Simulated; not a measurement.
# CsSn3: candidate structures, part 2 of 4

2 trial structures of CsSn3 are relaxed, then compared.

DFT PBE, scalar-relativistic, plane waves, PAW.

## (4) Relaxing again on a mesh for the new cell (candidate A)

File input.yaml:

```yaml
crystal:
  lattice:
    - [5.13586218, 0.0, 0.0]
    - [0.0, 5.13586218, 0.0]
    - [0.0, 0.0, 5.13586218]
  atoms:
    - { symbol: Cs, position: [0.0, 0.0, 0.0] }
    - { symbol: Sn, position: [0.0, 0.5, 0.5] }
    - { symbol: Sn, position: [0.5, 0.0, 0.5] }
    - { symbol: Sn, position: [0.5, 0.5, 0.0] }
basis:
  ecutwfc: 420
kpoints:
  mp_grid: { grid: [10, 10, 10] }
hamiltonian:
  xc: pbe
scf:
  occupations: { method: gaussian, width: 0.1 }
output:
  forces: true
  stress: true
  eigenvalues: true
  write_density: true
  write_potential: true
  elf: true
  volumetric_format: npy
relax:
  adjacent_minimum: "off"
  f_tol: 0.01
  max_steps: 80
  cell: { stress_tol: 0.05 }
```

Command:

```bash
> dft run input.yaml --threads 1 --pin off --max-ram 2560MiB --backend cpu --events-out ev --progress --plain --runs-dir out
```

The log of the run:

```text
Warning: RAYON_NUM_THREADS=1 ignored (pool sized by the plan → 1); use --threads N
Engine: dft, aarch64-unknown-linux-gnu
Pseudopotentials: kind: paw
Pseudopotential: Cs, paw, valence charge 9, recommended cutoff 420 eV (normal), Cs.paw
Pseudopotential: Sn, paw, valence charge 14, recommended cutoff 420 eV (normal), Sn.paw
Functional definition: PBE
  parameter kappa = 0.804
  parameter beta = 0.06672455060314922
  exchange = pbe_x(kappa = kappa, mu = beta*pi^2/3)
  correlation = pbe_c(beta = beta)
Crystal: 4 atoms, lattice volume = 135.469 Å³
Basis set: ecut = 420 eV, 2601 PW (Γ), exchange–correlation on 72×72×72 points (8 copies of the dense FFT grid, shifted against one another)
Bands: 31, of which v1, the nominal top of the filled ones, is band 26 counted from 1 (25 counted from 0)
Symmetry: 48 space group operations
Space group: Pm-3m (ITA 221), of the structure as read, at distance tolerance 5.1e-5 Å
k-points: 56 of 1000
Non-local potential: Cs, projectors of the file, l = 0: 3, l = 1: 2, l = 2: 2, l = 3: 2
Non-local potential: Sn, projectors of the file, l = 0: 2, l = 1: 2, l = 2: 2, l = 3: 2
PAW form: soft (Blöchl's): semilocal exchange-correlation on the pseudo side does not see the compensation charge
PAW one-centre angular grid: Cs, 194 points (default); XC on 64 Gauss nodes
PAW one-centre angular grid: Sn, 590 points (default); XC on 64 Gauss nodes
Initial density: superposition of atomic densities (neutral atoms: chi_scale 0, normalization atom), corrected by the library's trained network
Initial wavefunctions: pseudopotential atomic-orbital guess
Functional: x = pbe(κ = 0.804, μ = 0.2195149727645171), c = pbe(β = 0.06672455060314922)
SCF iter   1: F=—  HF=-23742.577554 eV  |F-HF|=—  |Δ(HF+E_count)|=         —  Δρ=1.44e-3  dr2=4.08e-3  ethr=1.77e-3  ⟨swp⟩=7.2  Hψ=8051  notcnv=0
preconditioner: auto → Kerker (q_TF=auto, 2.318 Å⁻¹)  [metal: Δε(μ)=0.041 eV  Ē_g=17.553 eV  σ=0.100 eV  W_gap=0.22  n_scr=26 (ndim 8)  ℏωp=22.8 eV  f_vac=0.000  D(μ)=3.07/eV (n_scr^D=18)]
SCF iter   2: F=—  HF=-23742.575645 eV  |F-HF|=—  |Δ(HF+E_count)|=   1.91e-3  Δρ=8.52e-4  dr2=2.09e-3  ethr=8.00e-6  ⟨swp⟩=2.1  Hψ=3551  notcnv=0
SCF iter   3: F=—  HF=-23742.575439 eV  |F-HF|=—  |Δ(HF+E_count)|=   2.06e-4  Δρ=4.38e-4  dr2=3.48e-4  ethr=4.10e-6  ⟨swp⟩=2.0  Hψ=3112  notcnv=0
SCF iter   4: F=—  HF=-23742.575285 eV  |F-HF|=—  |Δ(HF+E_count)|=   1.54e-4  Δρ=2.05e-4  dr2=4.87e-5  ethr=6.83e-7  ⟨swp⟩=2.1  Hψ=3110  notcnv=0
SCF iter   5: F=—  HF=-23742.575273 eV  |F-HF|=—  |Δ(HF+E_count)|=   1.19e-5  Δρ=6.72e-5  dr2=5.36e-6  ethr=9.54e-8  ⟨swp⟩=2.0  Hψ=3112  notcnv=0
SCF iter   6: F=—  HF=-23742.575271 eV  |F-HF|=—  |Δ(HF+E_count)|=   2.36e-6  Δρ=1.74e-5  dr2=3.57e-7  ethr=1.05e-8  ⟨swp⟩=2.0  Hψ=3059  notcnv=0
SCF iter   7: F=-23742.575271 eV  HF=-23742.575271 eV  |F-HF|=1.27e-8  |Δ(HF+E_count)|=   1.15e-7  Δρ=3.23e-6  dr2=1.70e-8  ethr=1.96e-10  ⟨swp⟩=13.3  Hψ=14167  notcnv=0
SCF 1 converged in 7 iterations: F = -23742.575271 eV  dr2 = 1.70e-8
relax step   1: F+E_penalty+E_count = -23742.57527064 eV  Δ(F+E_penalty+E_count) = +0.000e0 eV  max|allowed force component| = 5.206e-29 eV/Å  Δτ_max = 0.0000 Å  P = -0.092 GPa  Ω = 135.469 Å³  (7 SCF iters, dr2 threshold 1.00e-7 eV, accepted)
Crystal: 4 atoms, lattice volume = 135.125 Å³
Initial density: handed on by an earlier stage of this run
Initial wavefunctions: those handed on with the density
iter 1 solved again at ethr=2.52e-8 eV; its pass at ethr=3.10e-3 eV (dr2=1.29e-5 eV) is discarded
SCF iter   1: F=—  HF=-23742.575429 eV  |F-HF|=—  |Δ(HF+E_count)|=         —  Δρ=5.05e-5  dr2=1.18e-5  ethr=2.52e-8  ⟨swp⟩=3.1  Hψ=10132  notcnv=0
preconditioner: auto → Kerker (q_TF=auto, 2.319 Å⁻¹)  [metal: Δε(μ)=0.039 eV  Ē_g=17.548 eV  σ=0.100 eV  W_gap=0.21  n_scr=26 (ndim 8)  ℏωp=22.8 eV  f_vac=0.000  D(μ)=3.06/eV (n_scr^D=18)]
SCF iter   2: F=—  HF=-23742.575431 eV  |F-HF|=—  |Δ(HF+E_count)|=   1.67e-6  Δρ=3.56e-5  dr2=6.43e-6  ethr=2.32e-8  ⟨swp⟩=1.0  Hψ=1736  notcnv=0
SCF iter   3: F=—  HF=-23742.575429 eV  |F-HF|=—  |Δ(HF+E_count)|=   2.10e-6  Δρ=8.25e-6  dr2=2.95e-7  ethr=1.26e-8  ⟨swp⟩=2.0  Hψ=2095  notcnv=0
SCF iter   4: F=—  HF=-23742.575429 eV  |F-HF|=—  |Δ(HF+E_count)|=   3.12e-8  Δρ=3.99e-6  dr2=4.10e-8  ethr=5.79e-10  ⟨swp⟩=2.1  Hψ=2300  notcnv=0
SCF iter   5: F=-23742.575429 eV  HF=-23742.575429 eV  |F-HF|=2.26e-10  |Δ(HF+E_count)|=  9.46e-11  Δρ=7.30e-7  dr2=1.32e-9  ethr=4.15e-11  ⟨swp⟩=8.1  Hψ=10119  notcnv=0
SCF 2 converged in 5 iterations: F = -23742.575429 eV  dr2 = 1.32e-9
relax step   2: F+E_penalty+E_count = -23742.57542855 eV  Δ(F+E_penalty+E_count) = -1.579e-4 eV  max|allowed force component| = 1.190e-29 eV/Å  Δτ_max = 0.0000 Å  P = -0.026 GPa  Ω = 135.125 Å³  energy of the carried Pulay correction = +3.125e-5 eV  (5 SCF iters, dr2 threshold 2.12e-8 eV, accepted)
Initial wavefunctions: pseudopotential atomic-orbital guess (no wavefunctions were taken with the density)
iter 1 solved again at ethr=2.94e-7 eV; its pass at ethr=3.10e-3 eV (dr2=1.50e-4 eV) is discarded
SCF iter   1: F=—  HF=-23742.575390 eV  |F-HF|=—  |Δ(HF+E_count)|=         —  Δρ=2.30e-6  dr2=2.10e-9  ethr=2.94e-7  ⟨swp⟩=3.1  Hψ=13223  notcnv=0
eigensolver tolerance schedule: the retry pair's looser diagonalisation over-reported the residual by 71278.25 of it (diagonalisation noise at an unbounded share of the residual, at the tolerance the schedule requests for it); recorded, not acted on — ethr = c·dr2/N_el stays at c = 1.0e-1
preconditioner: auto → Kerker (q_TF=auto, 2.319 Å⁻¹)  [metal: Δε(μ)=0.040 eV  Ē_g=17.549 eV  σ=0.100 eV  W_gap=0.21  n_scr=26 (ndim 8)  ℏωp=22.8 eV  f_vac=0.000  D(μ)=3.06/eV (n_scr^D=18)]
Step cancelled. What follows is not a result of the run: it is the report of the last solve that finished, which converged after 5 SCF iterations.
Free energy (F): -23742.575429 eV
Harris-Foulkes:  -23742.575429 eV  (|F-HF|=2.26e-10)
Internal energy: -23742.560129 eV  (E = F + TS)
E sigma→0 (E₀):  -23742.567779 eV
Entropy (-TS):   -0.015299 eV (-3.825 meV/atom)
Fermi energy:    8.217217 eV
--- Per-component energies (eV) ---
  E_band       = -355.566137
  E_kinetic    = 699.662762
  E_local      = -3184.072917  (includes V_loc(G=0)·N_el)
  E_nonlocal   = -67.978804
  E_hartree    = 1844.933901
  E_xc         = -1321.723580
  E_vxc        = -413.786306  (∫ρ·V_xc dr)
  E_paw        = -17471.106027  (= ΣΔE_a)
  E_vpaw       = -1079.258199  (= ΣTr[D̂ρ^β])
  E_aug_tail   = -0.000003  (compensation charges beyond the density's cutoff)
  E_ewald      = -4242.275461
  E_smearing   = -0.015299  (= −TS)
  E_closure    = -0.000000  (closes the sum)
  Σ components = -23742.575429   (vs F -23742.575429, Δ=0.00e0)
--- Forces (eV/Å), atoms counted from 1 ---
  atom   1  Cs    -0.00000000    -0.00000000    -0.00000000
  atom   2  Sn     0.00000000     0.00000000     0.00000000
  atom   3  Sn     0.00000000     0.00000000     0.00000000
  atom   4  Sn     0.00000000     0.00000000     0.00000000
  max |Σ_I F_I| component: 3.66e-29 eV/Å
--- Stress (GPa, compression-positive) ---
       -0.040113       0.000000      -0.000000
        0.000000      -0.040113      -0.000000
       -0.000000      -0.000000      -0.040113
  P = ⅓ Tr σ = -0.0401 GPa (-0.401 kbar)
--- Band table (eV; the first three rows and the last of 56) ---
  k-point 0: bands = ["-13.1490", "-13.0372", "-13.0372", "-13.0372", "-13.0004", "-13.0004", "-12.9885", "-12.9885", "-12.9885", "-12.9651", "-12.9651", "-12.9398", "-12.9295", "-12.9261", "-12.9261", "-12.9261", "-0.4399", "-0.1779", "-0.1779", "-0.1779", "3.1626", "3.1626", "6.9377", "6.9377", "6.9377", "10.0294", "10.0294", "10.0294", "11.7772", "11.9590", "11.9590"]
  k-point 1: bands = ["-13.1444", "-13.0368", "-13.0347", "-13.0347", "-13.0003", "-12.9990", "-12.9889", "-12.9885", "-12.9885", "-12.9664", "-12.9650", "-12.9410", "-12.9316", "-12.9287", "-12.9287", "-12.9261", "-0.6219", "-0.1698", "-0.1698", "0.0296", "3.0727", "3.1842", "6.9405", "6.9405", "7.0334", "9.6405", "9.8475", "9.8475", "11.9464", "11.9906", "12.4381"]
  k-point 2: bands = ["-13.1315", "-13.0357", "-13.0276", "-13.0276", "-12.9999", "-12.9952", "-12.9900", "-12.9886", "-12.9886", "-12.9718", "-12.9650", "-12.9445", "-12.9365", "-12.9365", "-12.9363", "-12.9261", "-0.8576", "-0.1484", "-0.1484", "0.3501", "2.8200", "3.2433", "6.9414", "6.9414", "7.3281", "8.9857", "9.5196", "9.5196", "11.6564", "12.3168", "12.3168"]
  k-point 55: bands = ["-13.2096", "-13.0093", "-13.0093", "-13.0093", "-13.0090", "-13.0090", "-13.0090", "-12.9811", "-12.9811", "-12.9680", "-12.9680", "-12.9680", "-12.9360", "-12.9360", "-12.9360", "-12.8239", "-0.4126", "-0.4126", "-0.4126", "1.8057", "1.8057", "1.8057", "4.8629", "7.2947", "7.2947", "7.2947", "12.6735", "12.8398", "12.8398", "12.8398", "13.0664"]
End of that report.
Error: SIGTERM received: cancelled by the caller after 1 completed SCF iterations
```

It took 40 s on 1 thread of Arm Neoverse V2, shared host.

The run hit its time limit, so its numbers aren't used.

## (5) Candidate B: anti-Li3N type (P6/mmm, No. 191)

Symmetry: P6/mmm, No. 191, hexagonal system. The conventional cell has a = 5.648 Å, b = 5.648 Å, c = 5.960 Å, α = 90.00°, β = 90.00°, γ = 120.00°. Around Cs (site symmetry 6/mmm) lie 8 Sn at 2.98 to 3.26 Å. Sn (site symmetry 6/mmm) is surrounded by 2 Cs at 2.98 Å. Sn (site symmetry -6m2) has 3 Sn at 3.26 Å and 3 Cs at 3.26 Å as nearest neighbours.

```
Cs Sn
1.0
     5.64759    0.00000    0.00000
    -2.82380    4.89096    0.00000
     0.00000    0.00000    5.96045
Cs Sn
1 3
Direct
  0.00000 0.00000 0.00000
  0.00000 0.00000 0.50000
  0.33333 0.66667 0.00000
  0.66667 0.33333 0.00000
```

## (6) Quick check of gap, pressure and forces (candidate B)

File input.yaml:

```yaml
crystal:
  lattice:
    - [5.6475917051, 0.0, 0.0]
    - [-2.8237958526, 4.890957887, 0.0]
    - [0.0, 0.0, 5.9604469882]
  atoms:
    - { symbol: Cs, position: [0.0, 0.0, 0.0] }
    - { symbol: Sn, position: [0.0, 0.0, 0.5] }
    - { symbol: Sn, position: [0.3333333333, 0.6666666667, 0.0] }
    - { symbol: Sn, position: [0.6666666667, 0.3333333333, 0.0] }
basis:
  ecutwfc: 420
kpoints:
  mp_grid: { grid: [6, 6, 4] }
hamiltonian:
  xc: pbe
scf:
  occupations: { method: gaussian, width: 0.1 }
  lower_state_search: "off"
output:
  forces: true
  stress: true
  eigenvalues: true
```

Command:

```bash
> dft run input.yaml --threads 1 --pin off --max-ram 2560MiB --backend cpu --events-out ev --progress --plain --runs-dir out
```

The log of the run, shortened:

```text
Warning: RAYON_NUM_THREADS=1 ignored (pool sized by the plan → 1); use --threads N
[...]
[... 4 set-up lines as earlier in the session ...]
[...]
Crystal: 4 atoms, lattice volume = 164.640 Å³
[...]
--- Forces (eV/Å), atoms counted from 1 ---
  atom   1  Cs    -0.00000000     0.00000000     0.00000000
  atom   2  Sn     0.00000000    -0.00000000     0.00000000
  atom   3  Sn     0.00000000     0.00000000    -0.00000000
  atom   4  Sn    -0.00000000     0.00000000     0.00000000
[...]
--- Stress (GPa, compression-positive) ---
        3.446588       0.000000       0.000000
        0.000000       3.446588      -0.000000
        0.000000      -0.000000       5.086786
  P = ⅓ Tr σ = 3.9933 GPa (39.933 kbar)
--- Band table (eV; the first three rows and the last of 21) ---
[...]
```

Run time: 7.8 s. Hardware: 1 thread of Arm Neoverse V2, shared host; peak memory 0.42 GiB.

Read-out: pressure 4.0 GPa, largest force 0.00 eV/Å, gap on this mesh none (metal). The gap decides the next run's mesh: 12×12×8 points.

(Part 2 of 4 ends here.)
